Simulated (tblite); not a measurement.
# Si2H4O2F2 (SMILES O[SiH](F)[SiH](O)F): GFN1-xTB

What is the electronic atomisation energy of Si2H4O2F2 at GFN1-xTB? 

The results are computed with tblite 0.8.0.

19 further runs of the same task are left out: 19 set aside as unsound or not needed.

## 1. Starting point

Si2H4O2F2: 10 atoms, total charge 0, spin state singlet. SMILES: `O[SiH](F)[SiH](O)F`. Geometry: relaxed at PBE0-D4/def2-TZVP. This is one conformer, not always the lowest.

Bond lengths: O1–Si2 1.639 Å, Si2–F3 1.602 Å, Si2–Si4 2.365 Å, Si4–O5 1.639 Å, Si4–F6 1.602 Å, O1–H7 0.959 Å, Si2–H8 1.480 Å, Si4–H9 1.480 Å, O5–H10 0.959 Å. Some angles: O1–Si2–F3 110.5°, O1–Si2–Si4 109.8°, F3–Si2–Si4 107.5°, Si2–Si4–O5 109.8°, Si2–Si4–F6 107.5°, O5–Si4–F6 110.5°, O1–Si2–H8 105.2°, F3–Si2–H8 107.8°, Si4–Si2–H8 116.0°, Si2–O1–H7 118.5°.

## 2. Energy and forces at GFN1-xTB

job.py

```python
import json
import numpy as np
from tblite.interface import Calculator

symbols = ["O", "Si", "F", "Si", "O", "F", "H", "H", "H", "H"]
numbers = np.array([8, 14, 9, 14, 8, 9, 1, 1, 1, 1])
positions = np.array([  # bohr
    [-3.018649, 0.336560, -2.392960],
    [0.054613, -0.048944, -2.389559],
    [0.799921, -2.654120, -3.739201],
    [1.552788, -0.234893, 1.817539],
    [-0.781024, 0.286482, 3.785877],
    [3.691391, 1.886325, 2.119517],
    [-4.029274, -0.774410, -1.378933],
    [1.057302, 2.039392, -3.955008],
    [2.655254, -2.676419, 2.617838],
    [-1.825097, 1.743461, 3.520560],
])

calculator = Calculator("GFN1-xTB", numbers, positions, charge=0, uhf=0)
calculator.set("accuracy", 0.1)
calculator.add("spin-polarization", 1.0)
result = calculator.singlepoint()

print(f"Total energy: {result.get('energy'):.8f} Eh")
eps = np.atleast_2d(result.get("orbital-energies")) * 27.211386
occ = np.atleast_2d(result.get("orbital-occupations"))
filled = occ.sum(axis=0) if eps.shape[0] == 1 else occ[0]
homo = np.nonzero(filled > 0.5)[0].max()
print("  MO   occupation   energy/eV")
for i in range(max(0, homo - 4), min(eps.shape[1], homo + 5)):
    print(f"{i + 1:4d} {filled[i]:10.4f} {eps[0, i]:12.4f}")
mu = result.get("dipole") * 2.541746
print(f"Dipole moment: {np.linalg.norm(mu):.4f} D, components " + " ".join(f"{c:.4f}" for c in mu))
q = result.get("charges")
g = result.get("gradient")
print("atom     charge      dE/dx        dE/dy        dE/dz   (Eh/bohr)")
for i, s in enumerate(symbols):
    print(f"{s:<2}{i + 1:<3} {q[i]:9.4f} {g[i, 0]:12.7f} {g[i, 1]:12.7f} {g[i, 2]:12.7f}")
print(f"gradient norm {np.linalg.norm(g):.6f} Eh/bohr")
out = {k: np.asarray(result.get(k)).tolist() for k in ("energy", "gradient", "charges", "dipole", "orbital-energies", "orbital-occupations")}
out.update(symbols=symbols, positions=(positions * 0.529177210903).tolist())
json.dump(out, open("results.json", "w"))
```

Started as:

```sh
python job.py
```

Log:

```text
------------------------------------------------------------
  cycle        total energy    energy error   density error
------------------------------------------------------------
      1     -25.59959248067  -2.5711427E+01   4.4510084E-01
      2     -25.85872138053  -2.5912890E-01   2.2782588E-01
      3     -25.86617402025  -7.4526397E-03   7.8136500E-02
      4     -25.86654336817  -3.6934791E-04   1.7343876E-02
      5     -25.86675643053  -2.1306237E-04   4.9060684E-03
      6     -25.86693150106  -1.7507053E-04   1.7999973E-03
      7     -25.86695202089  -2.0519834E-05   5.2595949E-04
      8     -25.86695364490  -1.6240126E-06   1.7861075E-04
      9     -25.86695386776  -2.2285726E-07   1.3216333E-05
     10     -25.86695386893  -1.1713901E-09   1.9966397E-06
------------------------------------------------------------

 total:                                   0.017 sec
Total energy: -25.86695387 Eh
  MO   occupation   energy/eV
  15     1.0000     -14.0537
  16     1.0000     -14.0343
  17     1.0000     -13.4692
  18     1.0000     -13.0732
  19     1.0000     -10.8164
  20     0.0000      -5.8308
  21     0.0000      -5.3903
  22     0.0000      -3.2763
  23     0.0000      -3.2758
Dipole moment: 3.0125 D, components -2.7958 0.4708 1.0182
atom     charge      dE/dx        dE/dy        dE/dz   (Eh/bohr)
O 1     -0.5212   -0.0049582    0.0102102   -0.0058823
Si2      0.4642   -0.0106948   -0.0120452   -0.0033763
F 3     -0.2555    0.0005076   -0.0013697    0.0037308
Si4      0.4642   -0.0021609    0.0141967    0.0080610
O 5     -0.5212   -0.0028888   -0.0088619    0.0086674
F 6     -0.2555   -0.0015566    0.0015573   -0.0033361
H 7      0.3671    0.0079443   -0.0067823    0.0058959
H 8     -0.0546    0.0071664    0.0085103    0.0002466
H 9     -0.0546    0.0025695   -0.0101362   -0.0037801
H 10     0.3671    0.0040715    0.0047209   -0.0102267
gradient norm 0.037872 Eh/bohr
```

Run time: 0.27 s. Hardware: 1 thread of Intel Xeon at 2.50GHz (Skylake/Cascade Lake), shared host.

## 3. The F atom: the energy at GFN1-xTB

geom.xyz

```xyz
1

F      0.000000     0.000000     0.000000
```

job.py

```python
import json
import numpy as np
from tblite.interface import Calculator
from tblite.interface import symbols_to_numbers

symbols = list(map(str, np.loadtxt("geom.xyz", skiprows=2, usecols=0, dtype=str, ndmin=1)))
numbers = np.array(symbols_to_numbers(symbols))
positions = np.loadtxt("geom.xyz", skiprows=2, usecols=(1, 2, 3), ndmin=2) / 0.529177210903

tb = Calculator("GFN1-xTB", numbers, positions, charge=0, uhf=1)
tb.set("verbosity", 0)
tb.set("accuracy", 0.1)
tb.add("spin-polarization", 1.0)
result = tb.singlepoint()

print(f"E(total): {result.get('energy'):.8f} Eh")
eps = np.atleast_2d(result.get("orbital-energies")) * 27.211386
occ = np.atleast_2d(result.get("orbital-occupations"))
filled = occ.sum(axis=0) if eps.shape[0] == 1 else occ[0]
homo = np.nonzero(filled > 0.5)[0].max()
print(f"HOMO {eps[0, homo]:.4f} eV")
if homo + 1 < eps.shape[1]:
    print(f"LUMO {eps[0, homo + 1]:.4f} eV, gap {eps[0, homo + 1] - eps[0, homo]:.4f} eV")
mu = result.get("dipole") * 2.541746
print(f"|mu|: {np.linalg.norm(mu):.4f} D, components " + " ".join(f"{c:.4f}" for c in mu))
q = result.get("charges")
print("Charges:", " ".join(f"{s}{i + 1}={c:+.4f}" for i, (s, c) in enumerate(zip(symbols, q))))
out = {k: np.asarray(result.get(k)).tolist() for k in ("energy", "gradient", "charges", "dipole", "orbital-energies", "orbital-occupations")}
out.update(symbols=symbols, positions=(positions * 0.529177210903).tolist())
json.dump(out, open("results.json", "w"))
```

Run the same way, it converges to -5.01191 Eh (log not shown).

## 4. The H atom: a single-point energy at GFN1-xTB

script.py

```python
import json
import numpy as np
from tblite.interface import Calculator

symbols = ["H"]
numbers = np.array([1])
positions = np.array([  # bohr
    [0.000000, 0.000000, 0.000000],
])

xtb = Calculator("GFN1-xTB", numbers, positions, charge=0, uhf=1)
xtb.set("accuracy", 0.1)
xtb.add("spin-polarization", 1.0)
res = xtb.singlepoint()

print(f"E(total): {res.get('energy') * 627.5095:.8f} kcal/mol")
eps = np.atleast_2d(res.get("orbital-energies")) * 27.211386
occ = np.atleast_2d(res.get("orbital-occupations"))
filled = occ.sum(axis=0) if eps.shape[0] == 1 else occ[0]
homo = np.nonzero(filled > 0.5)[0].max()
print("  MO   occupation   energy/eV")
for i in range(max(0, homo - 4), min(eps.shape[1], homo + 5)):
    print(f"{i + 1:4d} {filled[i]:10.4f} {eps[0, i]:12.4f}")
mu = res.get("dipole") * 2.541746
print(f"dipole: {np.linalg.norm(mu):.4f} D, components " + " ".join(f"{c:.4f}" for c in mu))
q = res.get("charges")
print("Charges:", " ".join(f"{s}{i + 1}={c:+.4f}" for i, (s, c) in enumerate(zip(symbols, q))))
out = {k: np.asarray(res.get(k)).tolist() for k in ("energy", "gradient", "charges", "dipole", "orbital-energies", "orbital-occupations")}
out.update(symbols=symbols, positions=(positions * 0.529177210903).tolist())
json.dump(out, open("results.json", "w"))
```

Run the same way, it converges to -0.43724 Eh (log not shown).

## 5. The O atom: the energy at GFN1-xTB

calc.py

```python
import json
import numpy as np
from tblite.interface import Calculator
from tblite.interface import symbols_to_numbers

geometry = """
O      0.000000     0.000000     0.000000
"""
lines = [l.split() for l in geometry.strip().splitlines()]
symbols = [l[0] for l in lines]
numbers = np.array(symbols_to_numbers(symbols))
positions = np.array([l[1:4] for l in lines], float) / 0.52917721

calc = Calculator("GFN1-xTB", numbers, positions, charge=0, uhf=2)
calc.set("verbosity", 0)
calc.set("accuracy", 0.1)
calc.add("spin-polarization", 1.0)
result = calc.singlepoint()

print(f"Energy: {result.get('energy') * 627.5095:.8f} kcal/mol")
eps = np.atleast_2d(result.get("orbital-energies")) * 27.211386
occ = np.atleast_2d(result.get("orbital-occupations"))
filled = occ.sum(axis=0) if eps.shape[0] == 1 else occ[0]
homo = np.nonzero(filled > 0.5)[0].max()
print(f"HOMO {eps[0, homo]:.4f} eV")
if homo + 1 < eps.shape[1]:
    print(f"LUMO {eps[0, homo + 1]:.4f} eV, gap {eps[0, homo + 1] - eps[0, homo]:.4f} eV")
mu = result.get("dipole") * 2.541746
print(f"dipole: {np.linalg.norm(mu):.4f} D, components " + " ".join(f"{c:.4f}" for c in mu))
q = result.get("charges")
print("Charges:", " ".join(f"{s}{i + 1}={c:+.4f}" for i, (s, c) in enumerate(zip(symbols, q))))
out = {k: np.asarray(result.get(k)).tolist() for k in ("energy", "gradient", "charges", "dipole", "orbital-energies", "orbital-occupations")}
out.update(symbols=symbols, positions=(positions * 0.529177210903).tolist())
json.dump(out, open("results.json", "w"))
```

Run the same way, it converges to -4.40654 Eh (log not shown).

## 6. The Si atom: the energy at GFN1-xTB

run.py

```python
import json
import numpy as np
from tblite.interface import Calculator

symbols = ["Si"]
numbers = np.array([14])
positions = np.array([  # bohr
    [0.000000, 0.000000, 0.000000],
])

xtb = Calculator("GFN1-xTB", numbers, positions, charge=0, uhf=2)
xtb.set("accuracy", 0.1)
xtb.add("spin-polarization", 1.0)
result = xtb.singlepoint()

print(f"Total energy: {result.get('energy'):.8f} Eh")
eps = np.atleast_2d(result.get("orbital-energies")) * 27.211386
occ = np.atleast_2d(result.get("orbital-occupations"))
filled = occ.sum(axis=0) if eps.shape[0] == 1 else occ[0]
homo = np.nonzero(filled > 0.5)[0].max()
print("  MO   occupation   energy/eV")
for i in range(max(0, homo - 4), min(eps.shape[1], homo + 5)):
    print(f"{i + 1:4d} {filled[i]:10.4f} {eps[0, i]:12.4f}")
mu = result.get("dipole") * 2.541746
print(f"dipole: {np.linalg.norm(mu):.4f} D, components " + " ".join(f"{c:.4f}" for c in mu))
q = result.get("charges")
print("Charges:", " ".join(f"{s}{i + 1}={c:+.4f}" for i, (s, c) in enumerate(zip(symbols, q))))
out = {k: np.asarray(result.get(k)).tolist() for k in ("energy", "gradient", "charges", "dipole", "orbital-energies", "orbital-occupations")}
out.update(symbols=symbols, positions=(positions * 0.529177210903).tolist())
json.dump(out, open("results.json", "w"))
```

Run the same way, it converges to -1.65220 Eh (log not shown).

## 7. What came out

Level: GFN1-xTB.

| quantity | value |
| --- | --- |
| molecule: total energy | -25.86695 Eh |
| molecule: dipole moment | 3.01 D |
| molecule: HOMO energy | -10.82 eV |
| molecule: LUMO energy | -5.83 eV |
| molecule: HOMO–LUMO gap | 4.99 eV |
| molecule: largest force on an atom | 0.847 eV/Å |
| F atom: total energy | -5.01191 Eh |
| F atom: dipole moment | 0.00 D |
| F atom: HOMO energy (as the program lists it) | -18.09 eV |
| F atom: largest force on an atom | 0.000 eV/Å |
| H atom: total energy | -0.43724 Eh |
| H atom: dipole moment | 0.00 D |
| H atom: HOMO energy (as the program lists it) | -12.87 eV |
| H atom: largest force on an atom | 0.000 eV/Å |
| O atom: total energy | -4.40654 Eh |
| O atom: dipole moment | 0.00 D |
| O atom: HOMO energy (as the program lists it) | -19.40 eV |
| O atom: largest force on an atom | 0.000 eV/Å |
| Si atom: total energy | -1.65220 Eh |
| Si atom: dipole moment | 0.00 D |
| Si atom: HOMO energy (as the program lists it) | -8.34 eV |
| Si atom: LUMO energy (as the program lists it) | -3.14 eV |
| Si atom: largest force on an atom | 0.000 eV/Å |
| electronic atomisation energy | 53.789 eV |

What this shows: Taking the molecule apart into free atoms costs 53.79 eV (1240 kcal/mol), before zero-point energy and without spin-orbit coupling. The largest force (molecule) is 0.85 eV/Å: the shape isn't a stationary point for this species at this level. Tight-binding and semi-empirical models aren't fitted to free atoms, so this value can be far from the true one.
